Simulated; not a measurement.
# Mg8Si4O16 slab, Mg8Si4H4CO16 slab: relaxing the atoms, phonons and single point, part 3 of 3

The task, for Mg8Si4O16 slab, Mg8Si4H4CO16 slab: 6 runs in a chain (relaxing the atoms, phonons and single point).

DFT PBE+D3(BJ), scalar-relativistic, plane waves, PAW, and further levels as typed in the inputs. Earlier steps stand in the parts before.

### 4 Phonons

It takes the final geometry of step 3.

Input file input.yaml:

```yaml
crystal:
  lattice:
    - [4.756, 0.0, 0.0]
    - [0.0, 5.98, 0.0]
    - [0.0, 0.0, 26.6476564]
  atoms:
    - { symbol: Mg, position: [0.0, 0.0, 0.4042411099] }
    - { symbol: Mg, position: [0.5078013795, 0.0077764603, 0.5960470267] }
    - { symbol: Mg, position: [0.0, 0.5, 0.4042411099] }
    - { symbol: Mg, position: [0.5077985717, 0.4920880576, 0.5960329617] }
    - { symbol: Mg, position: [0.9969905797, 0.2499445829, 0.511265592] }
    - { symbol: Mg, position: [0.489759664, 0.7499978145, 0.488647292] }
    - { symbol: Mg, position: [0.0351271224, 0.7499258742, 0.6671126922] }
    - { symbol: Mg, position: [0.5085, 0.25, 0.3189773942] }
    - { symbol: Si, position: [0.4265, 0.25, 0.4402464526] }
    - { symbol: Si, position: [0.9249360698, 0.7499378233, 0.5572567716] }
    - { symbol: Si, position: [0.5735, 0.75, 0.3682357673] }
    - { symbol: Si, position: [0.0847085715, 0.2499323615, 0.6344998584] }
    - { symbol: O, position: [0.7659, 0.25, 0.4393271672] }
    - { symbol: O, position: [0.2653804109, 0.7499455488, 0.5611604393] }
    - { symbol: O, position: [0.2341, 0.75, 0.3691550526] }
    - { symbol: O, position: [0.7472594675, 0.2499413225, 0.6289946452] }
    - { symbol: O, position: [0.2325338834, 0.249922073, 0.5768171131] }
    - { symbol: O, position: [0.7216, 0.75, 0.4245036911] }
    - { symbol: O, position: [0.7671728936, 0.7499403734, 0.614051586] }
    - { symbol: O, position: [0.2784, 0.25, 0.3839785288] }
    - { symbol: O, position: [0.2775, 0.0331, 0.4667142098] }
    - { symbol: O, position: [0.776218075, 0.9689110913, 0.5314651642] }
    - { symbol: O, position: [0.7225, 0.5331, 0.34176801] }
    - { symbol: O, position: [0.2228886693, 0.4748135189, 0.6601434242] }
    - { symbol: O, position: [0.7225, 0.9669, 0.34176801] }
    - { symbol: O, position: [0.2228566976, 0.0250583689, 0.660151371] }
    - { symbol: O, position: [0.2775, 0.4669, 0.4667142098] }
    - { symbol: O, position: [0.7762184092, 0.5309572479, 0.5314698009] }
    - { symbol: C, position: [-0.3082031187, 0.7494263992, 0.7388345765] }
    - { symbol: H, position: [-0.4368676863, 0.7495311104, 0.7729143999] }
    - { symbol: H, position: [-0.0880881483, 0.748797164, 0.7518752875] }
    - { symbol: H, position: [-0.3602111573, 0.9015666842, 0.7174875851] }
    - { symbol: H, position: [-0.3612684621, 0.5978149682, 0.7173830902] }
scf:
  occupations: { method: gaussian, width: 0.02 }
output: {}
hamiltonian:
  xc: pbe
  dispersion: d3bj
kpoints:
  mp_grid: { grid: [4, 3, 1] }
efield:
  axis: 3
  dipole_correction: true
phonons:
  method: fd
  supercell: [1, 1, 1]
  amplitude: 0.015
  rigid_motions: translations
  displaced_sites: [28, 29, 30, 31, 32]
```

Started as:

```console
> dft run input.yaml --threads 8 --pin off --max-ram 12288MiB --backend cpu --events-out ev --progress --plain --runs-dir out
```

The log of the run, cut to the lines that bear on the results:

```text
Warning: RAYON_NUM_THREADS=8 ignored (pool sized by the plan → 8); use --threads N
[...]
Pseudopotentials: kind: paw
Pseudopotential: Mg, paw, valence charge 10, recommended cutoff 420 eV (normal), Mg.paw
Pseudopotential: Si, paw, valence charge 4, recommended cutoff 420 eV (normal), Si.paw
Pseudopotential: O, paw, valence charge 6, recommended cutoff 420 eV (normal), O.paw
Pseudopotential: C, paw, valence charge 4, recommended cutoff 420 eV (normal), C.paw
[...]
  unstable modes among the named sites: 0
  frequencies as built, with no sum rule (cm⁻¹): 40.17 96.00 99.30 162.52 214.74 244.47 1274.95 1302.45 1319.87 1512.85 1535.12 2909.11 3022.62 3034.34 3075.67
  zero-point energy: 1.230191 eV/cell   skipped modes (ω ≤ 0): 0
  not written: the harmonic force-constant file, the file of eigenvectors (these modes' are written with the force constants), the density of states and the dispersion, which are of every site
```

It took 3.4 min on 8 threads of Arm Neoverse V2, shared host; peak memory 3.1 GiB.

### 5 Single point: PBE

It takes the final geometry of step 3.

input.yaml: that of step 4 with these lines changed.

```diff
@@ -41,6 +41,6 @@
   occupations: { method: gaussian, width: 0.02 }
-output: {}
+output:
+  forces: true
 hamiltonian:
   xc: pbe
-  dispersion: d3bj
 kpoints:
@@ -50,7 +50 @@
   dipole_correction: true
-phonons:
-  method: fd
-  supercell: [1, 1, 1]
-  amplitude: 0.015
-  rigid_motions: translations
-  displaced_sites: [28, 29, 30, 31, 32]
```

Started as:

```console
> dft run input.yaml --threads 8 --pin off --max-ram 12288MiB --backend cpu --events-out ev --progress --plain --runs-dir out
```

The log of the run, cut to the lines that bear on the results:

```text
[...]
SCF converged after 9 iterations
Free energy (F): -27362.986797 eV
[...]
E sigma→0 (E₀):  -27362.986797 eV
Fermi energy:    0.837518 eV
Dipole field:    D = -0.037637 V/Å  (p = -0.157638 e·Å, saw-weighted, corrected)
Work function:   Φ+ = 3.7446 eV   Φ− = 2.7416 eV
Levels:          The Fermi level and band energies are counted from a zero that moves with the ramp; work functions are not
[...]
  atom   2  Mg    -0.00188371    -0.00291665     0.05072092
  atom   3  Mg     0.01151542     0.51062037    -0.28209893
  atom   4  Mg    -0.00177528     0.00294593     0.05146096
  atom   5  Mg     0.00356918     0.00015400    -0.00279107
  atom   6  Mg     0.00441288    -0.00034626    -0.00604409
  atom   7  Mg    -0.00678925     0.00025717     0.08956498
  atom   8  Mg     1.14486673    -0.00000254     3.16338964
[...]
--- Band table (eV; the first three rows and the last of 7) ---
[...]
```

It took 13 s on 8 threads of Arm Neoverse V2, shared host; peak memory 2.9 GiB.

### 6 Single point: r2SCAN

It takes the final geometry of step 3.

input.yaml: that of step 5 with these lines changed.

```diff
@@ -44,3 +44,3 @@
 hamiltonian:
-  xc: pbe
+  xc: r2scan
 kpoints:
```

Started as:

```console
> dft run input.yaml --threads 8 --pin off --max-ram 12288MiB --backend cpu --events-out ev --progress --plain --runs-dir out
```

The log of the run, cut to the lines that bear on the results:

```text
Warning: RAYON_NUM_THREADS=8 ignored (pool sized by the plan → 8); use --threads N
[...]
Pseudopotentials: kind: paw
Pseudopotential: Mg, paw, valence charge 10, recommended cutoff 500 eV (meta_gga), Mg.paw
Pseudopotential: Si, paw, valence charge 4, recommended cutoff 500 eV (meta_gga), Si.paw
Pseudopotential: O, paw, valence charge 6, recommended cutoff 500 eV (meta_gga), O.paw
[...]
  atom   1  Mg    -0.00536531    -0.54003150    -0.26749261
  atom   2  Mg    -0.00207282     0.00280442     0.04614134
  atom   3  Mg    -0.00527644     0.53993936    -0.26708504
  atom   4  Mg    -0.00195121    -0.00276671     0.04695008
  atom   5  Mg     0.00379353     0.00015240    -0.02149678
  atom   6  Mg     0.02365759    -0.00034345     0.00250721
  atom   7  Mg     0.00194098     0.00018353     0.01015332
  atom   8  Mg     1.22148996    -0.00000201     3.49612041
[...]
--- Band table (eV; the first three rows and the last of 7) ---
[...]
```

It took 25 s on 8 threads of Arm Neoverse V2, shared host; peak memory 4.5 GiB.

### 7 Single point: r2SCAN+rVV10

It takes the final geometry of step 3.

input.yaml: that of step 6 with these lines changed.

```diff
@@ -45,2 +45,3 @@
   xc: r2scan
+  dispersion: rvv10
 kpoints:
```

Started as:

```console
> dft run input.yaml --threads 8 --pin off --max-ram 12288MiB --backend cpu --events-out ev --progress --plain --runs-dir out
```

The log of the run, cut to the lines that bear on the results:

```text
[...]
SCF converged after 8 iterations
Free energy (F): -27410.844375 eV
[...]
E sigma→0 (E₀):  -27410.844375 eV
Fermi energy:    0.754783 eV
Dipole field:    D = -0.043424 V/Å  (p = -0.181875 e·Å, saw-weighted, corrected)
Work function:   Φ+ = 3.8185 eV   Φ− = 2.6613 eV
Levels:          The Fermi level and band energies are counted from a zero that moves with the ramp; work functions are not
[...]
  atom   2  Mg    -0.00284561     0.00039303     0.03822406
  atom   3  Mg    -0.00592810     0.53924066    -0.25800834
  atom   4  Mg    -0.00273005    -0.00035811     0.03904097
  atom   5  Mg     0.00227421     0.00015281    -0.02092444
  atom   6  Mg     0.02057991    -0.00034522     0.00389945
  atom   7  Mg    -0.00363798     0.00017346     0.00899091
  atom   8  Mg     1.21315863    -0.00000199     3.48808405
[...]
--- Band table (eV; the first three rows and the last of 7) ---
[...]
```

Wall time 41 s (8 threads of Arm Neoverse V2, shared host); peak memory 5 GiB.

### 8 The runs side by side

The summary covers parts 1 to 3.

| step | system | level | energy (eV) | gap on the mesh (eV) | time |
| --- | --- | --- | --- | --- | --- |
| 2 | Mg8Si4O16 slab | PBE+D3(BJ) | -27052.080 | 1.89 | 48 s |
| 3 | Mg8Si4H4CO16 slab | PBE+D3(BJ) | -27368.287 | 1.89 | 2.1 min |
| 5 | Mg8Si4H4CO16 slab | PBE | -27362.987 | 1.89 | 13 s |
| 6 | Mg8Si4H4CO16 slab | r2SCAN | -27421.196 | 2.49 | 25 s |
| 7 | Mg8Si4H4CO16 slab | r2SCAN+rVV10 | -27410.844 | 2.43 | 41 s |

Totals of different systems or levels have different zeros; only balanced differences at one level mean anything.

| quantity | value |
| --- | --- |
| local modes (step 4) | 1275, 1302, 1320, 1513, 1535, 2909, 3023, 3034, 3076 cm⁻¹ |

What this shows: The modes of step 4 move 5 of the 33 atoms alone, the rest held, so they are local, harmonic estimates and the soft ones are least sound.

The gaps are Kohn-Sham values of a semilocal functional, not quasiparticle or optical gaps. Such gaps usually fall short of the measured ones.
